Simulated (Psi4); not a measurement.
# M06-L/def2-SVP (core potential) run of CH3ClFIn (SMILES [CH3][In]([F])[Cl])

Aim: the vertical ionisation energy of CH3ClFIn at M06-L/def2-SVP (core potential), from 2 runs. 

The calculation is run with Psi4 1.11.

3 further runs of the same task are left out: 3 that didn't finish. Runs told in other sessions of the task aren't counted.

## (1) The molecule

CH3ClFIn has 7 atoms, charge 0, and is taken as a singlet. As SMILES, `[CH3][In]([F])[Cl]`. The shape is that of a PBE0-D4/def2-TZVP optimisation.

Bond lengths: C1–In2 2.122 Å, In2–F3 1.947 Å, In2–Cl4 2.316 Å, C1–H5 1.089 Å, C1–H6 1.090 Å, C1–H7 1.088 Å. Angles: C1–In2–F3 121.8°, C1–In2–Cl4 129.4°, F3–In2–Cl4 108.8°, In2–C1–H5 109.1°, In2–C1–H6 108.9°, In2–C1–H7 109.1°, H5–C1–H6 109.2°, H5–C1–H7 110.4°, H6–C1–H7 110.2°.

## (2) Energy and gradient at M06-L/def2-SVP (core potential)

Contents of run.py:

```python
import numpy as np
from ase.calculators.psi4 import Psi4
from ase import Atoms

atoms = Atoms(['C', 'In', 'F', 'Cl', 'H', 'H', 'H'], positions=[
    [-0.390800, 0.951400, 0.427300],
    [0.391000, -0.846100, -0.384300],
    [2.306000, -1.125500, -0.600500],
    [-0.728400, -2.728700, -1.135500],
    [-1.112900, 1.373000, -0.270800],
    [-0.891300, 0.725700, 1.368500],
    [0.426300, 1.650400, 0.595200],
])
calc = Psi4(atoms=atoms, method='m06-l', basis='def2-SVP', memory='2200MB', num_threads=1, charge=0, multiplicity=1, label='ch3clfin')
calc.psi4.set_options({'puream': True, 'e_convergence': 1e-09, 'd_convergence': 1e-08, 'scf_type': 'pk', 'dft_radial_points': 99, 'dft_spherical_points': 590})
atoms.calc = calc

forces = atoms.get_forces()
print(f'energy: {atoms.get_potential_energy():.6f} eV')
print('forces / eV A^-1')
print(np.round(forces, 5))
```

Run with:

```sh
$ python run.py
```

ch3clfin.dat (excerpt; [...] marks lines left out):

```text
[...]
    !!!  WARNING: ECP capability is in beta. Please check occupations closely.  !!!
[...]
  Running in c1 symmetry.
[...]
  Nuclear repulsion =  240.938696889581763
[...]
  Multiplicity = 1
[...]
  Nalpha       = 28
  Nbeta        = 28
[...]
    Number of basis functions: 87
[...]
   @RKS iter   1:  -789.67059067334981   -9.86781e-01   1.00382e-02 ADIIS/DIIS
[...]
   @RKS iter  12:  -790.04365207802107   -2.84217e-12   6.47758e-09 DIIS
[...]
    Orbital Energies [Eh]
    ---------------------
    Doubly Occupied:
       1A   -101.114904     2A    -24.428017     3A    -10.089460
       4A     -9.383959     5A     -7.093702     6A     -7.088115
       7A     -7.087347     8A     -4.619853     9A     -3.044462
      10A     -3.033717    11A     -3.030271    12A     -1.052772
      13A     -0.782984    14A     -0.755023    15A     -0.748461
      16A     -0.746061    17A     -0.740991    18A     -0.715073
      19A     -0.663724    20A     -0.399977    21A     -0.399473
      22A     -0.398937    23A     -0.326239    24A     -0.318225
      25A     -0.310778    26A     -0.288437    27A     -0.284422
      28A     -0.274112
[...]
  @RKS Final Energy:  -790.04365207802107
   => Energetics <=
    Nuclear Repulsion Energy =            240.9386968895817631
    One-Electron Energy =               -1643.8088424679965556
    Two-Electron Energy =                 675.0811319977125322
    DFT Exchange-Correlation Energy =     -62.2546384973187870
    Empirical Dispersion Energy =           0.0000000000000000
    VV10 Nonlocal Energy =                  0.0000000000000000
    Total Energy =                       -790.0436520780210685
[...]
 Multipole Moments:
 ------------------------------------------------------------------------------------
     Multipole            Electronic (a.u.)      Nuclear  (a.u.)        Total (a.u.)
 ------------------------------------------------------------------------------------
 L = 1.  Multiply by 2.5417464519 to convert [e a0] to [Debye]
 Dipole X            :          8.1323961           -8.8707144           -0.7383183
 Dipole Y            :          9.3603021           -8.0893704            1.2709317
 Dipole Z            :          3.5888432           -3.0043028            0.5845404
 Magnitude           :                                                    1.5817929
[...]
  -Total Gradient:
     Atom            X                  Y                   Z
    ------   -----------------  -----------------  -----------------
       1        0.000291815500     0.000829149776     0.000296497189
       2        0.002117418274    -0.006244209556    -0.002782492013
       3       -0.011432066859     0.001613788049     0.001258685088
       4        0.006282806182     0.009942714567     0.003940090847
       5        0.003294249523    -0.002523238955     0.002476049738
       6        0.002332892244     0.000166270128    -0.004115930844
       7       -0.003165146133    -0.003596580182    -0.001007519645
[...]
```

The script printed:

```text
energy: -21498.182793 eV
forces / eV A^-1
[[-0.01501 -0.04264 -0.01525]
 [-0.10888  0.32109  0.14308]
 [ 0.58786 -0.08298 -0.06472]
 [-0.32307 -0.51127 -0.20261]
 [-0.1694   0.12975 -0.12732]
 [-0.11996 -0.00855  0.21165]
 [ 0.16276  0.18494  0.05181]]
```

It took 34 s on 1 thread of AMD EPYC 7R43 (Zen 3), shared host; peak memory 1.2 GiB.

## (3) The doublet cation at the same level

Contents of job.json:

```json
{
  "schema_name": "qcschema_input",
  "schema_version": 1,
  "molecule": {
    "schema_name": "qcschema_molecule",
    "schema_version": 2,
    "symbols": ["C", "In", "F", "Cl", "H", "H", "H"],
    "geometry": [-0.73850497, 1.79788543, 0.80747997, 0.73888291, -1.59889727, -0.72622175, 4.35770844, -2.12688675, -1.13478054, -1.37647651, -5.15649568, -2.14578401, -2.1030762, 2.59459397, -0.51173783, -1.68431289, 1.37137425, 2.5860902, 0.80559025, 3.118804, 1.12476499],
    "molecular_charge": 1,
    "molecular_multiplicity": 2,
    "fix_symmetry": "c1"
  },
  "driver": "gradient",
  "model": {
    "method": "m06-l",
    "basis": "def2-SVP"
  },
  "keywords": {
    "reference": "uks",
    "puream": true,
    "e_convergence": 1e-09,
    "d_convergence": 1e-08,
    "scf_type": "pk",
    "dft_radial_points": 99,
    "dft_spherical_points": 590,
    "maxiter": 100,
    "scf_properties": ["MAYER_INDICES", "LOWDIN_CHARGES", "WIBERG_LOWDIN_INDICES"]
  }
}
```

Run with:

```sh
$ psi4 --qcschema job.json -n 1 --memory 2200MB
```

stdout (excerpt; [...] marks lines left out):

```text
[...]
    !!!  WARNING: ECP capability is in beta. Please check occupations closely.  !!!
[...]
  Running in c1 symmetry.
[...]
  Nuclear repulsion =  240.938697026497664
[...]
  Multiplicity = 2
[...]
  Nalpha       = 28
  Nbeta        = 27
[...]
    Number of basis functions: 87
[...]
   @UKS iter   1:  -789.19420843562500   -5.51096e-01   1.01929e-02 DIIS/ADIIS
[...]
   @UKS iter  18:  -789.65557971321766   -1.39835e-11   9.29069e-09 DIIS
[...]
   @S^2 Observed:                7.568132052E-01
[...]
  @UKS Final Energy:  -789.65557971321766
   => Energetics <=
    Nuclear Repulsion Energy =            240.9386970264976640
    One-Electron Energy =               -1630.1542516191441337
    Two-Electron Energy =                 661.4352563460720376
    DFT Exchange-Correlation Energy =     -61.8752814666432869
    Empirical Dispersion Energy =           0.0000000000000000
    VV10 Nonlocal Energy =                  0.0000000000000000
    Total Energy =                       -789.6555797132176622
  UHF NO Occupations:
  HONO-2 :   26  A 1.9994376
  HONO-1 :   27  A 1.9976558
[...]
 Multipole Moments:
 ------------------------------------------------------------------------------------
     Multipole            Electronic (a.u.)      Nuclear  (a.u.)        Total (a.u.)
 ------------------------------------------------------------------------------------
 L = 1.  Multiply by 2.5417464519 to convert [e a0] to [Debye]
 Dipole X            :          7.6272056           -8.8707143           -1.2435087
 Dipole Y            :          9.5804780           -8.0893705            1.4911075
 Dipole Z            :          3.7095057           -3.0043028            0.7052029
 Magnitude           :                                                    2.0656783
[...]
  -Total Gradient:
     Atom            X                  Y                   Z
    ------   -----------------  -----------------  -----------------
       1        0.013905123759    -0.028820694519    -0.013257229358
       2       -0.010022859279     0.007433925080     0.003703185085
       3       -0.007449950861    -0.003668348988    -0.001208075954
       4        0.010722259342     0.009742207433     0.003628099490
       5        0.002918914725     0.003812055636     0.010034722066
       6        0.000837711553     0.009924138198    -0.005074840856
       7       -0.011344078587     0.001811603157     0.002262910167
[...]
```

The result, in JSON:

```text
{
 "driver": "gradient",
 "model": {
  "method": "m06-l",
  "basis": "def2-SVP"
 },
 "success": true,
 "return_result": [0.01390512375944826, -0.02882069451875416, -0.013257229358218589, -0.010022859278542356, 0.007433925079802242, 0.0037031850846510226, -0.007449950861250193, -0.003668348988221784, -0.0012080759537386326, 0.01072225934202152, 0.009742207433259209, 0.00362809949029292, 0.00291891472532424, 0.0038120556360497354, 0.010034722066119245, 0.0008377115528919454, 0.00992413819833874, -0.00507484085555493, -0.011344078586723344, 0.0018116031568152502, 0.0022629101666058957],
 "properties": {
  "calcinfo_nbasis": 87,
  "calcinfo_nmo": 87,
  "calcinfo_nalpha": 28,
  "calcinfo_nbeta": 27,
  "calcinfo_natom": 7,
  "nuclear_repulsion_energy": 240.93869702649766,
  "return_energy": -789.6555797132177,
  "return_gradient": [0.01390512375944826, -0.02882069451875416, -0.013257229358218589, -0.010022859278542356, 0.007433925079802242, 0.0037031850846510226, -0.007449950861250193, -0.003668348988221784, -0.0012080759537386326, 0.01072225934202152, 0.009742207433259209, 0.00362809949029292, 0.00291891472532424, 0.0038120556360497354, 0.010034722066119245, 0.0008377115528919454, 0.00992413819833874, -0.00507484085555493, -0.011344078586723344, 0.0018116031568152502, 0.0022629101666058957],
  "scf_one_electron_energy": -1630.1542516191441,
  "scf_two_electron_energy": 661.435256346072,
  "scf_xc_energy": -61.87528146664329,
  "scf_dipole_moment": [-1.2435087457872003, 1.4911075020509195, 0.7052029123043795],
  "scf_total_energy": -789.6555797132177,
  "scf_total_gradient": [0.01390512375944826, -0.02882069451875416, -0.013257229358218589, -0.010022859278542356, 0.007433925079802242, 0.0037031850846510226, -0.007449950861250193, -0.003668348988221784, -0.0012080759537386326, 0.01072225934202152, 0.009742207433259209, 0.00362809949029292, 0.00291891472532424, 0.0038120556360497354, 0.010034722066119245, 0.0008377115528919454, 0.00992413819833874, -0.00507484085555493, -0.011344078586723344, 0.0018116031568152502, 0.0022629101666058957],
  "scf_iterations": 18
 }
}
```

It took 72 s on 1 thread of AMD EPYC 7R43 (Zen 3), shared host; peak memory 1.2 GiB.

## (4) What came out

At M06-L/def2-SVP (core potential):

| quantity | value |
| --- | --- |
| singlet CH3ClFIn: total energy | -790.04365 Eh |
| singlet CH3ClFIn: dipole moment | 4.02 D |
| singlet CH3ClFIn: HOMO energy | -7.46 eV |
| singlet CH3ClFIn: LUMO energy | -2.02 eV |
| singlet CH3ClFIn: HOMO–LUMO gap | 5.44 eV |
| singlet CH3ClFIn: largest force on an atom | 0.638 eV/Å |
| doublet cation: total energy | -789.65558 Eh |
| doublet cation: HOMO energy (highest over α and β) | -13.95 eV |
| doublet cation: LUMO energy (lowest over α and β) | -13.49 eV |
| doublet cation: ⟨S²⟩ | 0.757 |
| doublet cation: largest force on an atom | 1.781 eV/Å |
| vertical ionisation energy (to the doublet cation) | 10.560 eV |

Removing an electron at fixed nuclei costs 10.56 eV (1019 kJ/mol). The largest force (singlet CH3ClFIn) is 0.64 eV/Å: the shape isn't a stationary point for this species at this level. −ε(HOMO) before ionisation, 7.46 eV, is 3.10 eV below this ionisation energy.
